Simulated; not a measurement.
## C3H10AlB, SMILES CC[BH][AlH][CH3]: a single point in a Gaussian basis, step by step

Program: the Python package of the program (0.2.0).

The cells in order, each with its output:

In [1]:
```python
from pathlib import Path

import dft as az
from ase import Atoms
import numpy as np
import pandas as pd
```

In [2]:
```python
atoms = Atoms(["C", "C", "B", "Al", "C", "H", "H", "H", "H", "H", "H", "H", "H", "H", "H"], positions=[
    (0.0248, 0.5397, 1.8704),
    (1.1882, 0.1042, 1.0699),
    (0.8328, -1.2059, 0.2151),
    (-0.279, -1.1258, -1.4464),
    (-1.1831, 0.5794, -2.0096),
    (-0.3689, -0.19, 2.5582),
    (0.2771, 1.486, 2.4535),
    (-0.8153, 0.8738, 1.1663),
    (2.0213, -0.1019, 1.8206),
    (1.5313, 0.9097, 0.4031),
    (1.407, -2.2195, 0.5077),
    (-0.5648, -2.4424, -2.3031),
    (-0.4389, 1.3686, -2.1742),
    (-1.7837, 0.4493, -2.9126),
    (-1.8705, 0.924, -1.1895),
])
system = az.Crystal.molecule_from_ase(atoms)
```

In [3]:
```python
model = system.calculation().basis(gaussian="6-31G*").functional("pbe0").forces().orbitals()
print(model.to_yaml())
done = model.run(threads=1, runs_dir="out")
data = done.report

data["mean_field"]["state"]["spin_squared"]
```
```text
crystal:
  periodic: [false, false, false]
  atoms:
    - { symbol: C, position_ang: [0.0248, 0.5397, 1.8704] }
    - { symbol: C, position_ang: [1.1882, 0.1042, 1.0699] }
    - { symbol: B, position_ang: [0.8328, -1.2059, 0.2151] }
    - { symbol: Al, position_ang: [-0.279, -1.1258, -1.4464] }
    - { symbol: C, position_ang: [-1.1831, 0.5794, -2.0096] }
    - { symbol: H, position_ang: [-0.3689, -0.19, 2.5582] }
    - { symbol: H, position_ang: [0.2771, 1.486, 2.4535] }
    - { symbol: H, position_ang: [-0.8153, 0.8738, 1.1663] }
    - { symbol: H, position_ang: [2.0213, -0.1019, 1.8206] }
    - { symbol: H, position_ang: [1.5313, 0.9097, 0.4031] }
    - { symbol: H, position_ang: [1.407, -2.2195, 0.5077] }
    - { symbol: H, position_ang: [-0.5648, -2.4424, -2.3031] }
    - { symbol: H, position_ang: [-0.4389, 1.3686, -2.1742] }
    - { symbol: H, position_ang: [-1.7837, 0.4493, -2.9126] }
    - { symbol: H, position_ang: [-1.8705, 0.924, -1.1895] }
basis:
  gaussian:
    orbitals: "6-31G*"
hamiltonian:
  xc: pbe0
output:
  orbitals: {}
  forces: true
```
Out [3]:
```text
-1.3855583347321954e-13
```

In [4]:
```python
data["published_state_doubts"]
```
Out [4]:
```text
[]
```

In [5]:
```python
print(f"E = {data['free_energy_ev']:.6f} eV = {data['free_energy_ev'] / 27.211386246:.7f} Ha")
print("converged:", data["converged"], " doubts:", data["published_state_doubts"] or "none")
```
```text
E = -10537.077694 eV = -387.2304630 Ha
converged: True  doubts: none
```

In [6]:
```python
symbols = [site.symbol for site in system.cartesian_sites]
forces = np.array(data["forces_ev_ang"])
print("largest force", round(float(np.linalg.norm(forces, axis=1).max()), 4), "eV/A, rms", round(float(np.sqrt((forces ** 2).mean())), 4))
```
```text
largest force 3.6718 eV/A, rms 0.9408
```

In [7]:
```python
charges = data["charge_distribution"]
table = pd.DataFrame({"atom": symbols, "mulliken": charges["mulliken_charges_e"], "lowdin": charges["lowdin_charges_e"]})
print(table.round(3).to_string())
print("dipole (e A):", np.round(charges["dipole_moment_e_ang"], 4) + 0.0)
```
```text
   atom  mulliken  lowdin
0     C    -0.544  -0.317
1     C    -0.446  -0.296
2     B     0.087  -0.116
3    Al     0.403   0.192
4     C    -0.807  -0.533
5     H     0.187   0.130
6     H     0.173   0.125
7     H     0.170   0.137
8     H     0.159   0.134
9     H     0.181   0.161
10    H     0.003   0.047
11    H    -0.113  -0.099
12    H     0.181   0.146
13    H     0.192   0.144
14    H     0.173   0.146
dipole (e A): [0.0884 0.1975 0.1739]
```

In [8]:
```python
lines = Path(data["orbitals_path"]).read_text().splitlines()
field_of = lambda key: [line.split("=")[1].strip() for line in lines if line.startswith(key)]
orbitals = [(27.211386 * float(e), s, float(n)) for e, s, n in zip(field_of("Ene="), field_of("Spin="), field_of("Occup="))]
homo = max(e for e, _, n in orbitals if n > 0.5)
lumo = min(e for e, _, n in orbitals if n < 0.5)
print(f"HOMO {homo:.3f} eV, LUMO {lumo:.3f} eV, gap {lumo - homo:.3f} eV")
```
```text
HOMO -6.776 eV, LUMO -2.571 eV, gap 4.205 eV
```

Total energies depend on the basis set; only differences at equal settings carry meaning. The geometry is a force-field or estimated start, not a minimum of this method, and the basis set is short of its limit. The Löwdin charges here are taken after orthogonalising the functions within each atom; they differ from plain Löwdin charges, and their signs can be unphysical. Levels such as HOMO and LUMO are orbital energies: with these approximate functionals they aren't the ionisation energy and electron affinity, and their gap isn't the fundamental gap. Finished in 11 s on 1 thread of Arm Neoverse N1, on a shared host, peak memory 0.31 GiB.
